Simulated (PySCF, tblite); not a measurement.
**C₅H₉FGeSe: geometry, infrared bands and NMR shifts**

Wanted: the infrared bands and NMR shifts of C₅H₉FGeSe (`C=[CH][Ge@@]1([CH3])[Se]C[C@H]1F`), by calculation.

Computed with tblite 0.8.0 and PySCF 2.14.0, with density-fitted response routines of our own, on a single molecule in the gas phase. Atoms count from 0, in the outputs and in this text.

## Step 1: The molecule as given

17 atoms, charge 0, multiplicity 1; geometry from: force field or distance geometry start.

Bonds of the start (Å): C0–C1 1.35, C1–Ge2 1.90, Ge2–C3 1.93, Ge2–Se4 2.31, Se4–C5 1.97, C5–C6 1.50, C6–F7 1.39, C6–Ge2 1.92, C0–H8 1.10, C0–H9 1.09, C1–H10 1.09, C3–H11 1.10, C3–H12 1.09, C3–H13 1.10, C5–H14 1.11, C5–H15 1.10, C6–H16 1.13.

## Step 2: Relaxing the molecule with GFN2-xTB

The job: settings as JSON, then the geometry in Å.

```
{"job": {"kind": "relax", "xc": "GFN2-xTB", "basis": "xTB"}, "charge": 0, "multiplicity": 1}
C     -1.977300    -1.710900    -0.004200
C     -1.386400    -0.624500    -0.535400
Ge    -0.185400     0.456300     0.470800
C     -0.605500     2.335200     0.645200
Se     0.790000    -0.643300     2.255300
C      1.646700    -1.233700     0.584600
C      1.696000     0.203600     0.152900
F      1.971400     0.413700    -1.195200
H     -2.648200    -2.257200    -0.690400
H     -1.835200    -2.024000     1.026200
H     -1.577900    -0.356900    -1.573900
H      0.337100     2.836400     0.926700
H     -0.881800     2.712700    -0.338900
H     -1.379000     2.568900     1.390200
H      1.005800    -1.882400    -0.049300
H      2.654200    -1.639400     0.786200
H      2.368300     0.857700     0.788700
```

The run is started by

```bash
OMP_NUM_THREADS=1 python probes_run.py task.json out
```

The driver reads the jobs from task.json and runs them one after another.

Log:

```text
step      E/eV     max force
  0    -681.52199    2.442
  1    -681.78716    1.765
  2    -682.02979    1.090
  3    -682.15032    0.968
  4    -682.22577    0.709
  5    -682.26876    0.575
  6    -682.30563    0.494
  7    -682.34178    0.457
  8    -682.37113    0.489
  9    -682.39164    0.380
 10    -682.40406    0.373
 11    -682.41561    0.333
 12    -682.42780    0.263
 13    -682.43943    0.354
 14    -682.45015    0.316
 15    -682.45919    0.211
 16    -682.46575    0.216
 17    -682.47119    0.190
 18    -682.47703    0.206
 19    -682.48294    0.228
 20    -682.48873    0.279
 21    -682.49484    0.271
 22    -682.50125    0.183
 23    -682.50692    0.163
 24    -682.51145    0.156
 25    -682.51555    0.162
 26    -682.52043    0.171
 27    -682.52694    0.198
 28    -682.53411    0.203
 29    -682.54011    0.200
 30    -682.54566    0.189
 31    -682.55140    0.195
 32    -682.55688    0.221
 33    -682.56214    0.191
 34    -682.56604    0.142
 35    -682.56861    0.129
 36    -682.57069    0.121
 37    -682.57272    0.116
 38    -682.57434    0.095
 39    -682.57554    0.090
 40    -682.57651    0.081
 41    -682.57758    0.081
 42    -682.57896    0.097
 43    -682.58053    0.130
 44    -682.58174    0.113
 45    -682.58242    0.072
 46    -682.58286    0.056
 47    -682.58331    0.068
 48    -682.58386    0.064
 49    -682.58446    0.073
 50    -682.58488    0.064
 51    -682.58519    0.041
 52    -682.58547    0.043
 53    -682.58573    0.039
 54    -682.58597    0.039
 55    -682.58618    0.038
 56    -682.58641    0.041
 57    -682.58673    0.049
 58    -682.58721    0.063
 59    -682.58781    0.079
 60    -682.58836    0.060
 61    -682.58875    0.051
 62    -682.58906    0.047
 63    -682.58945    0.057
 64    -682.58995    0.063
 65    -682.59047    0.071
 66    -682.59090    0.052
 67    -682.59123    0.041
 68    -682.59152    0.045
 69    -682.59180    0.044
 70    -682.59204    0.041
 71    -682.59220    0.025
 72    -682.59232    0.024
 73    -682.59244    0.032
 74    -682.59258    0.046
 75    -682.59271    0.031
 76    -682.59281    0.029
 77    -682.59286    0.016
 78    -682.59289    0.010
 79    -682.59291    0.010
 80    -682.59294    0.015
 81    -682.59296    0.015
 82    -682.59299    0.012
 83    -682.59302    0.013
 84    -682.59306    0.017
 85    -682.59311    0.024
 86    -682.59317    0.027
 87    -682.59325    0.024
 88    -682.59333    0.020
 89    -682.59339    0.014
 90    -682.59343    0.015
 91    -682.59349    0.017
 92    -682.59358    0.021
 93    -682.59368    0.023
 94    -682.59378    0.024
 95    -682.59386    0.022
 96    -682.59393    0.019
 97    -682.59400    0.019
 98    -682.59405    0.011
 99    -682.59407    0.007
```

Relaxation path: (not every step is listed)

```
step  energy from step 0 (eV)  largest force (eV/Å)
   0                   0.0000                2.4424
   1                  -0.2652                1.7652
   2                  -0.5078                1.0904
   3                  -0.6283                0.9680
   4                  -0.7038                0.7093
   5                  -0.7468                0.5751
   6                  -0.7836                0.4944
   7                  -0.8198                0.4571
   8                  -0.8491                0.4892
  16                  -0.9438                0.2155
  24                  -0.9895                0.1556
  32                  -1.0349                0.2206
  40                  -1.0545                0.0808
  48                  -1.0619                0.0635
  56                  -1.0644                0.0412
  64                  -1.0680                0.0628
  72                  -1.0703                0.0244
  80                  -1.0710                0.0154
  88                  -1.0713                0.0197
  94                  -1.0718                0.0237
  95                  -1.0719                0.0220
  96                  -1.0719                0.0191
  97                  -1.0720                0.0194
  98                  -1.0721                0.0112
  99                  -1.0721                0.0069
```

Close pairs (by a distance rule), those that changed most:

```
   bond  before (Å)  after (Å)  change (Å)
 Ge2–C6       1.925      2.030      +0.105
Ge2–Se4       2.312      2.398      +0.086
 C1–Ge2       1.903      1.983      +0.080
 Ge2–C3       1.933      2.000      +0.067
 C6–H16       1.133      1.095      -0.038
  C0–C1       1.346      1.321      -0.025
  C0–H8       1.104      1.080      -0.025
 C5–H14       1.111      1.090      -0.021
```

The next job starts from the end point, and lists it.

## Step 3: Harmonic vibrations with GFN2-xTB

The job: settings as JSON, then the geometry in Å.

```
{"job": {"kind": "ir", "xc": "GFN2-xTB", "basis": "xTB"}, "charge": 0, "multiplicity": 1}
C     -2.122635    -1.659203    -0.219929
C     -1.623618    -0.496375    -0.599181
Ge    -0.219134     0.457601     0.425393
C     -0.599492     2.391303     0.768919
Se     0.592320    -0.815494     2.288262
C      1.954280    -1.103457     0.872364
C      1.690091     0.026417    -0.112061
F      1.862423    -0.383746    -1.419202
H     -2.872475    -2.183273    -0.793512
H     -1.800207    -2.136451     0.694336
H     -1.952117    -0.021376    -1.512717
H      0.239221     2.840630     1.292600
H     -0.759196     2.917169    -0.167021
H     -1.489426     2.485425     1.383154
H      1.760722    -2.067918     0.402728
H      2.956292    -1.106222     1.299343
H      2.375952     0.866998     0.036076
```

Log:

```text
mode    cm-1     km/mol
  1      39.9      0.32
  2      63.6      1.94
  3      75.4      0.03
  4      83.5      0.07
  5      89.5      5.52
  6     105.4      1.83
  7     125.7      1.93
  8     215.0      9.72
  9     238.8     23.11
 10     303.8      6.31
 11     305.4     14.70
 12     394.6      3.05
 13     477.7     39.21
 14     499.9     38.74
 15     538.2     32.83
 16     550.5     54.16
 17     623.9      7.24
 18     743.5     90.42
 19     764.5     84.80
 20     819.5      2.38
 21     910.3      9.20
 22     970.8     12.11
 23     980.2     32.81
 24    1008.7     19.36
 25    1036.7     67.91
 26    1052.7      6.43
 27    1167.6     16.42
 28    1174.5      4.43
 29    1213.1     29.13
 30    1278.1      6.72
 31    1284.9      1.50
 32    1390.0      4.16
 33    1435.3      2.25
 34    1438.6      3.93
 35    1440.7      1.82
 36    1646.1      4.36
 37    2905.8     30.39
 38    2980.6     17.75
 39    2985.2     18.14
 40    3019.9      3.84
 41    3029.4      9.98
 42    3032.7     14.40
 43    3039.1     30.62
 44    3057.2     13.28
 45    3082.9     39.68
```

Which atoms move in the most intense modes:

```
cm⁻¹  km/mol                                 atoms
 478    39.2             C1 30 %, H8 19 %, H9 11 %
 500    38.7             C1 39 %, H8 14 %, C6 14 %
 538    32.8            C6 33 %, C1 16 %, Ge2 16 %
 550    54.2            C3 51 %, Ge2 22 %, C1 11 %
 744    90.4           H12 47 %, H13 28 %, C3 16 %
 764    84.8           H11 45 %, H13 26 %, C3 16 %
1037    67.9  C6 36 %, H16 23 %, H15 21 %, F7 14 %
3083    39.7                      H8 60 %, H9 29 %
```

## Step 4: Nuclear shieldings: PBE0/pcSseg-1

Same as in step 3 but for these lines:

```diff
@@ -1,2 +1,2 @@
-{"job": {"kind": "ir", "xc": "GFN2-xTB", "basis": "xTB"}, "charge": 0, "multiplicity": 1}
+{"job": {"kind": "nmr", "xc": "PBE0", "basis": "pcSseg-1"}, "charge": 0, "multiplicity": 1}
 C     -2.122635    -1.659203    -0.219929
```

Level: GIAO PBE0/pcSseg-1 NMR shielding, non-relativistic, gas phase.

Log:

```text
coarse grid: 68200 points
cycle   1  E = -4772.8321264637  dE = -9.441e-01  |g| = 1.201e+00  |ddm| = 4.060e+00
cycle   2  E = -4772.7612962547  dE =  7.083e-02  |g| = 1.237e+00  |ddm| = 1.335e+00
cycle   3  E = -4772.9428116833  dE = -1.815e-01  |g| = 2.347e-01  |ddm| = 9.496e-01
cycle   4  E = -4772.9507766261  dE = -7.965e-03  |g| = 7.238e-02  |ddm| = 1.994e-01
cycle   5  E = -4772.9515965637  dE = -8.199e-04  |g| = 1.829e-02  |ddm| = 6.014e-02
cycle   6  E = -4772.9516716799  dE = -7.512e-05  |g| = 5.096e-03  |ddm| = 2.036e-02
cycle   7  E = -4772.9516778173  dE = -6.137e-06  |g| = 1.736e-03  |ddm| = 5.143e-03
final grid: 142104 points
cycle   8  E = -4772.9516866831  dE =  8.999e-07  |g| = 2.664e-03  |ddm| = 3.501e-03
cycle   9  E = -4772.9516834958  dE =  3.187e-06  |g| = 4.508e-03  |ddm| = 5.241e-03
cycle  10  E = -4772.9516881799  dE = -4.684e-06  |g| = 3.014e-04  |ddm| = 3.517e-03
cycle  11  E = -4772.9516882008  dE = -2.089e-08  |g| = 4.689e-05  |ddm| = 2.628e-04
cycle  12  E = -4772.9516882011  dE = -2.747e-10  |g| = 6.657e-06  |ddm| = 3.201e-05
converged SCF energy = -4772.9516882011

GIAO shielding tensors (ppm)
atom      isotropic    diamagn.    paramagn.     s11        s22        s33       span
  0 C       42.118     253.990    -211.872    -82.335     39.423    169.267    251.601
  1 C       45.273     260.372    -215.099    -64.564     37.175    163.208    227.772
  2 Ge    1248.469    2755.065   -1506.596   1077.524   1288.065   1379.818    302.293
  3 C      179.093     251.332     -72.238    169.193    173.641    194.446     25.253
  4 Se    1945.891    3001.136   -1055.245   1523.477   1714.729   2599.468   1075.991
  5 C      149.486     250.475    -100.989    115.589    153.588    179.281     63.692
  6 C       84.332     246.572    -162.240     42.749     76.149    134.097     91.347
  7 F      343.208     474.930    -131.722    228.618    361.628    439.378    210.760
  8 H       24.805      28.243      -3.438     21.936     24.070     28.410      6.475
  9 H       24.747      31.544      -6.797     21.185     22.519     30.539      9.354
 10 H       24.979      31.935      -6.956     22.753     23.843     28.341      5.588
 11 H       30.711      29.572       1.139     25.369     29.039     37.725     12.356
 12 H       30.797      29.903       0.894     25.651     27.569     39.170     13.518
 13 H       30.825      28.837       1.988     26.051     27.968     38.456     12.404
 14 H       27.943      30.537      -2.593     23.333     25.603     34.895     11.562
 15 H       28.345      28.937      -0.591     22.631     25.560     36.845     14.214
 16 H       25.995      30.685      -4.690     23.368     26.329     28.288      4.920
```

Run time: 2.4 min. Hardware: 1 thread of Intel Xeon at 2.50GHz, shared host; peak memory 1.1 GiB.

The references, computed at this level on geometries of the same kind, shield at (ppm): 1H TMS 31.72, 13C TMS 186.9, 19F CFCl3 170.9, 77Se Me2Se 1758, 73Ge GeMe4 1331. Their shielding less the atom's gives the shift. The references are single molecules in the gas phase, so shifts against H2O, NH3, PH3, H3PO4 or CFCl3 are not on the usual liquid scales and can be off by tens of ppm. Atoms listed in one row are averaged.

```
        atoms                                        environment  σ (ppm)  δ (ppm)
           C0                               terminal =CH2 carbon     42.1    144.8
           C1                                          alkene CH     45.3    141.7
           C6                          sp3 CH bonded to F and Ge     84.3    102.6
           C5                               sp3 CH2 bonded to Se    149.5     37.4
           C3                         methyl carbon bonded to Ge    179.1      7.8
           H9                 hydrogen on a terminal =CH2 carbon    24.75     6.97
           H8                 hydrogen on a terminal =CH2 carbon    24.81     6.91
          H10                           hydrogen on an alkene CH    24.98     6.74
          H16           hydrogen on an sp3 CH bonded to F and Ge    25.99     5.72
          H14                hydrogen on an sp3 CH2 bonded to Se    27.94     3.77
          H15                hydrogen on an sp3 CH2 bonded to Se    28.35     3.37
H11, H12, H13           hydrogen on a methyl carbon bonded to Ge    30.78     0.94
          Ge2  germanium bonded to 3 C, Se, in a 4-membered ring     1248       82
          Se4     selenium bonded to C, Ge, in a 4-membered ring     1946     -188
           F7                          fluorine on an sp3 carbon    343.2   -172.3
```

The run also stored atomic charges by several schemes (e):

```
atoms  Mulliken    IAO  Hirshfeld  ESP fit
   C0     -0.11  -0.27      -0.08    -0.22
   C1     -0.52  -0.38      -0.13    -0.36
  Ge2      0.84   0.78       0.37     0.70
   C3     -0.54  -0.67      -0.20    -0.78
  Se4     -0.35  -0.15      -0.09    -0.24
   C5     -0.21  -0.37      -0.10    -0.34
   C6     -0.03  -0.04      -0.02    -0.11
   F7     -0.33  -0.32      -0.13    -0.20
```

Mayer bond orders: C0–C1 1.96, C1–Ge2 0.89, Ge2–C3 1.02, Ge2–Se4 0.95, Se4–C5 0.99, C5–C6 0.96, C6–F7 0.84, C6–Ge2 0.87.

Ring of atoms Ge2, Se4, C5, C6: NICS(0) -5.3, NICS(1) -2.4, NICS(1)zz 5.2 ppm (means of both faces; NICS(1) differs between them: -3.9 and -0.9).

## Step 5: Summary of results

| quantity | value |
| --- | --- |
| strongest single infrared mode (GFN2-xTB) | 744 cm⁻¹, 90 km/mol |
| zero-point energy (GFN2-xTB) | 76.7 kcal/mol |
| 13C shifts against TMS (PBE0/pcSseg-1) | 144.8, 141.7, 102.6, 37.4, 7.8 ppm |
| 1H shifts against TMS (PBE0/pcSseg-1, means over atoms taken as alike) | 6.97, 6.91, 6.74, 5.72, 3.77, 3.37, 0.94 ppm |
| 73Ge shifts against GeMe4 (PBE0/pcSseg-1) | 82 ppm |
| 77Se shifts against Me2Se (PBE0/pcSseg-1) | -188 ppm |
| 19F shifts against CFCl3 (PBE0/pcSseg-1) | -172.3 ppm |

Over 99 steps the energy fell by 1.072 eV; of the close pairs, Ge2–C6 changed most, 1.925 to 2.030 Å. No mode is imaginary among the 45: a minimum at this level. The strongest single mode, at 744 cm⁻¹, moves mainly H12 and H13. Unscaled tight-binding wavenumbers are off by several per cent, some by more. Its intensities can rank the bands wrongly. The most deshielded carbon is C0 (terminal =CH2 carbon), at 144.8 ppm: an sp2 carbon of a C=C bond. At PBE0/pcSseg-1: The largest span, 1076 ppm, is at Se4, where the paramagnetic term is -1055 ppm. Spin-orbit coupling is left out, which matters for shieldings and couplings at and beside the heavy atoms.
